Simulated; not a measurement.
**CCSD/cc-pVDZ run of SiN2H5OF (SMILES N[Si](N)(O)F)**

What is the energy change on altering one bond length of SiN2H5OF at CCSD/cc-pVDZ? 

The results are computed with an electronic-structure code.

122 further runs of the same task are left out: 122 set aside as unsound or not needed. Runs told in other sessions of the task aren't counted.

### Step 1. Starting point

SiN2H5OF has 10 atoms, charge 0, and is taken as a singlet. As SMILES, `N[Si](N)(O)F`. Geometry: relaxed at PBE0-D4/def2-TZVP. This is one conformer, not always the lowest.

Bond lengths: N1–Si2 1.685 Å, Si2–N3 1.695 Å, Si2–O4 1.637 Å, Si2–F5 1.605 Å, N1–H6 1.004 Å, N1–H7 1.005 Å, N3–H8 1.005 Å, N3–H9 1.005 Å, O4–H10 0.958 Å. Some angles: N1–Si2–N3 109.0°, N1–Si2–O4 103.8°, N1–Si2–F5 116.8°, N3–Si2–O4 119.6°, N3–Si2–F5 102.6°, O4–Si2–F5 105.7°, Si2–N1–H6 122.0°, Si2–N1–H7 121.9°, Si2–N3–H8 121.3°, Si2–N3–H9 121.7°.

### Step 2. The energy at CCSD/cc-pVDZ

Contents of run.yaml:

```yaml
crystal:
  periodic: [false, false, false]
  atoms:
    - {symbol: N, position_ang: [-0.415800, 1.495400, -0.024800]}
    - {symbol: Si, position_ang: [0.063400, -0.096400, -0.298300]}
    - {symbol: N, position_ang: [-0.488700, -1.065100, 0.977800]}
    - {symbol: O, position_ang: [1.671000, 0.022600, -0.585100]}
    - {symbol: F, position_ang: [-0.553900, -0.827100, -1.586600]}
    - {symbol: H, position_ang: [-1.328300, 1.723100, 0.327300]}
    - {symbol: H, position_ang: [0.046600, 2.272000, -0.464100]}
    - {symbol: H, position_ang: [-0.741200, -2.027100, 0.831100]}
    - {symbol: H, position_ang: [-0.238900, -0.873700, 1.932500]}
    - {symbol: H, position_ang: [2.068800, -0.674900, -1.106900]}
basis:
  gaussian:
    orbitals: cc-pVDZ
correlation:
  method: ccsd
  frozen_orbitals: {F: 1, H: 0, "N": 1, O: 1, Si: 5}
accuracy: high
scf:
  omitted_lower_state_checks: [cluster_reference, increment]
```

On the command line:

```sh
dft run run.yaml --threads 1 --pin off --max-ram 3480MiB --events-out events.jsonl --progress --plain --runs-dir runs
```

Output:

```text
Warning: RAYON_NUM_THREADS=1 ignored (pool sized by the plan → 1); use --threads N
Functional definition: HF
  name "HF"
  exchange = exact_x
  correlation = 0
these checks for a lower state are left out or cut short: cluster_reference, increment
2290 factors; integrals over basis functions are off by at most 3.9e-9 eV
mean field evaluation 1: about -15648.2591 eV, gradient 5.0e1 eV
mean field evaluation 2: about -15648.3442 eV, gradient 5.0e1 eV
mean field evaluation 4: about -15652.9117 eV, gradient 2.8e0 eV
mean field evaluation 8: about -15652.9435 eV, gradient 2.2e-1 eV
mean field evaluation 16: about -15652.9436 eV, gradient 7.3e-9 eV
mean field -15652.94363379 eV, -575.2350685955 hartree, gradient 7.3e-9 eV, S^2 0.000000; 0 other end points of the search recorded, 0 dependent functions left out
9 core orbitals not correlated: weight in the atoms' cores, before any rotation towards them, 1.000 or more for the frozen orbitals, at most 0.000 for the correlated occupied ones
reference -15652.94363379 eV, -575.2350685955 hartree; 16, 16 occupied and 74, 74 virtual orbitals, 2290 factors
second order -21.92660488 eV of doubles, -0.00000000 eV of singles
cycle   1  -22.23605832 eV  change   -3.1e-1 eV  update   8.8e-2
cycle   2  -22.65556234 eV  change   -4.2e-1 eV  update   2.5e-2
cycle   3  -22.76723558 eV  change   -1.1e-1 eV  update   1.2e-2
cycle   4  -22.76252239 eV  change    4.7e-3 eV  update   2.3e-3
cycle   5  -22.76126016 eV  change    1.3e-3 eV  update   8.4e-4
cycle   6  -22.76156991 eV  change   -3.1e-4 eV  update   2.6e-4
cycle   7  -22.76146755 eV  change    1.0e-4 eV  update   7.9e-5
cycle   8  -22.76142134 eV  change    4.6e-5 eV  update   2.5e-5
cycle   9  -22.76141777 eV  change    3.6e-6 eV  update   9.1e-6
cycle  10  -22.76141725 eV  change    5.2e-7 eV  update   2.8e-6
cycle  11  -22.76141566 eV  change    1.6e-6 eV  update   1.1e-6
cycle  12  -22.76141686 eV  change   -1.2e-6 eV  update   4.5e-7
cycle  13  -22.76141741 eV  change   -5.5e-7 eV  update   1.6e-7
cycle  14  -22.76141763 eV  change   -2.2e-7 eV  update   6.7e-8
cycle  15  -22.76141767 eV  change   -3.6e-8 eV  update   3.2e-8
cycle  16  -22.76141768 eV  change   -1.7e-8 eV  update   2.1e-8
cycle  17  -22.76141791 eV  change   -2.3e-7 eV  update   1.1e-7
cycle  18  -22.76141790 eV  change    8.9e-9 eV  update   2.3e-8
cycle  19  -22.76141791 eV  change   -8.4e-9 eV  update   5.7e-9
cycle  20  -22.76141791 eV  change   7.8e-10 eV  update   2.1e-9
Total energy: -15675.70505170 eV, -576.0715352754 hartree
Checks for a lower state left out: cluster_reference, increment
```

Run time: 32 s. Hardware: 1 thread of Arm Neoverse V2, shared host; peak memory 0.73 GiB.

### Step 3. The distorted shape, same level

Contents of job.yaml:

```yaml
basis:
  gaussian:
    orbitals: cc-pVDZ
crystal:
  periodic: [false, false, false]
  atoms:
    - {symbol: N, position_ang: [-0.893180, 2.332434, 0.601386]}
    - {symbol: Si, position_ang: [-0.413980, 0.740634, 0.327886]}
    - {symbol: N, position_ang: [-0.966080, -0.228066, 1.603986]}
    - {symbol: O, position_ang: [1.193620, 0.859634, 0.041086]}
    - {symbol: F, position_ang: [-1.031280, 0.009934, -0.960414]}
    - {symbol: H, position_ang: [-1.805680, 2.560134, 0.953486]}
    - {symbol: H, position_ang: [-0.430780, 3.109034, 0.162086]}
    - {symbol: H, position_ang: [-1.218580, -1.190066, 1.457286]}
    - {symbol: H, position_ang: [-0.716280, -0.036666, 2.558686]}
    - {symbol: H, position_ang: [2.068800, -0.674900, -1.106900]}
correlation:
  method: ccsd
  frozen_orbitals: {F: 1, H: 0, "N": 1, O: 1, Si: 5}
accuracy: high
scf:
  omitted_lower_state_checks: [cluster_reference, increment]
```

On the command line:

```sh
dft run job.yaml --threads 1 --pin off --max-ram 3480MiB --events-out events.jsonl --progress --plain --runs-dir runs
```

Output:

```text
Warning: RAYON_NUM_THREADS=1 ignored (pool sized by the plan → 1); use --threads N
[... 4 set-up lines as earlier in the session ...]
these checks for a lower state are left out or cut short: cluster_reference, increment
2289 factors; integrals over basis functions are off by at most 3.8e-9 eV
mean field evaluation 1: about -15637.8530 eV, gradient 5.8e1 eV
mean field evaluation 2: about -15637.9375 eV, gradient 5.8e1 eV
mean field evaluation 4: about -15645.7561 eV, gradient 1.0e1 eV
mean field evaluation 8: about -15646.1231 eV, gradient 4.6e-1 eV
mean field evaluation 16: about -15646.1294 eV, gradient 1.7e-7 eV
mean field -15646.12944500 eV, -574.9846517764 hartree, gradient 1.8e-8 eV, S^2 0.000000; 1 other end points of the search recorded, 0 dependent functions left out; unrestricted orbitals would lower it
9 core orbitals not correlated: weight in the atoms' cores, before any rotation towards them, 1.000 or more for the frozen orbitals, at most 0.000 for the correlated occupied ones
reference -15646.12944500 eV, -574.9846517764 hartree; 16, 16 occupied and 74, 74 virtual orbitals, 2289 factors
second order -23.30899697 eV of doubles, -0.00000000 eV of singles
cycle   1  -23.30710121 eV  change    1.9e-3 eV  update   1.5e-1
cycle   2  -24.05027253 eV  change   -7.4e-1 eV  update   7.8e-2
cycle   3  -24.48483836 eV  change   -4.3e-1 eV  update   4.7e-2
cycle   4  -24.47466675 eV  change    1.0e-2 eV  update   1.7e-2
cycle   5  -24.46822740 eV  change    6.4e-3 eV  update   1.0e-2
cycle   6  -24.47224696 eV  change   -4.0e-3 eV  update   6.9e-3
cycle   7  -24.47786454 eV  change   -5.6e-3 eV  update   4.7e-3
cycle   8  -24.47879806 eV  change   -9.3e-4 eV  update   2.6e-3
cycle   9  -24.48005176 eV  change   -1.3e-3 eV  update   1.0e-3
cycle  10  -24.48116250 eV  change   -1.1e-3 eV  update   4.1e-4
cycle  11  -24.48029312 eV  change    8.7e-4 eV  update   2.2e-4
cycle  12  -24.48051142 eV  change   -2.2e-4 eV  update   1.7e-4
cycle  13  -24.48036810 eV  change    1.4e-4 eV  update   1.4e-4
cycle  14  -24.48039394 eV  change   -2.6e-5 eV  update   1.2e-4
cycle  15  -24.48044228 eV  change   -4.8e-5 eV  update   8.8e-5
cycle  16  -24.48044093 eV  change    1.4e-6 eV  update   5.2e-5
cycle  17  -24.48043271 eV  change    8.2e-6 eV  update   3.3e-5
cycle  18  -24.48045211 eV  change   -1.9e-5 eV  update   1.6e-5
cycle  19  -24.48045370 eV  change   -1.6e-6 eV  update   7.9e-6
cycle  20  -24.48044892 eV  change    4.8e-6 eV  update   5.0e-6
cycle  21  -24.48044460 eV  change    4.3e-6 eV  update   2.6e-6
cycle  22  -24.48044462 eV  change   -1.6e-8 eV  update   1.8e-6
cycle  23  -24.48044173 eV  change    2.9e-6 eV  update   1.2e-6
cycle  24  -24.48044070 eV  change    1.0e-6 eV  update   6.6e-7
cycle  25  -24.48044149 eV  change   -7.8e-7 eV  update   3.2e-7
cycle  26  -24.48044133 eV  change    1.6e-7 eV  update   2.3e-7
cycle  27  -24.48044141 eV  change   -8.4e-8 eV  update   1.9e-7
cycle  28  -24.48044150 eV  change   -8.6e-8 eV  update   1.4e-7
cycle  29  -24.48044155 eV  change   -5.6e-8 eV  update   1.3e-7
cycle  30  -24.48044160 eV  change   -4.2e-8 eV  update   1.2e-7
cycle  31  -24.48044086 eV  change    7.3e-7 eV  update   2.5e-7
cycle  32  -24.48044090 eV  change   -4.1e-8 eV  update   1.3e-7
cycle  33  -24.48044069 eV  change    2.1e-7 eV  update   9.9e-8
cycle  34  -24.48044049 eV  change    2.0e-7 eV  update   7.0e-8
cycle  35  -24.48044046 eV  change    3.5e-8 eV  update   4.7e-8
cycle  36  -24.48044050 eV  change   -4.2e-8 eV  update   3.2e-8
cycle  37  -24.48044050 eV  change    3.3e-9 eV  update   2.0e-8
cycle  38  -24.48044051 eV  change   -9.2e-9 eV  update   9.7e-9
cycle  39  -24.48044052 eV  change   -1.3e-8 eV  update   6.7e-9
cycle  40  -24.48044052 eV  change    4.6e-9 eV  update   3.1e-9
cycle  41  -24.48044051 eV  change    2.0e-9 eV  update   1.6e-9
Total energy: -15670.60988552 eV, -575.8842913718 hartree
Checks for a lower state left out: cluster_reference, increment
```

It took 59 s on 1 thread of Arm Neoverse V2, shared host; peak memory 0.73 GiB.

### Step 4. Results

At CCSD/cc-pVDZ, 9 core orbitals frozen:

| quantity | value |
| --- | --- |
| first shape: total energy | -576.07154 Eh |
| first shape: correlation energy (9 core orbitals frozen) | -836.5 mEh |
| first shape: T1 diagnostic | 0.010 |
| distorted shape: total energy | -575.88429 Eh |
| distorted shape: correlation energy (9 core orbitals frozen) | -899.6 mEh |
| distorted shape: T1 diagnostic | 0.023 |
| energy change with the O4–H10 bond stretched from 0.958 to 2.107 Å | 5.095 eV |

In words: One bond (distorted shape) is far stretched, which a spin-restricted single reference describes badly; a broken-symmetry solution may lie lower. With the O4–H10 bond stretched from 0.958 to 2.107 Å the energy rises by 5.10 eV (117 kcal/mol). The first shape isn't relaxed at this level, so the change isn't measured from a minimum. A restricted reference can't describe the breaking bond well at this length. The T1 diagnostic (distorted shape) of 0.023 is above the customary mark for such species, so a single reference may not serve. The restricted solution (distorted shape) is unstable to spin breaking: an unrestricted one lies lower.
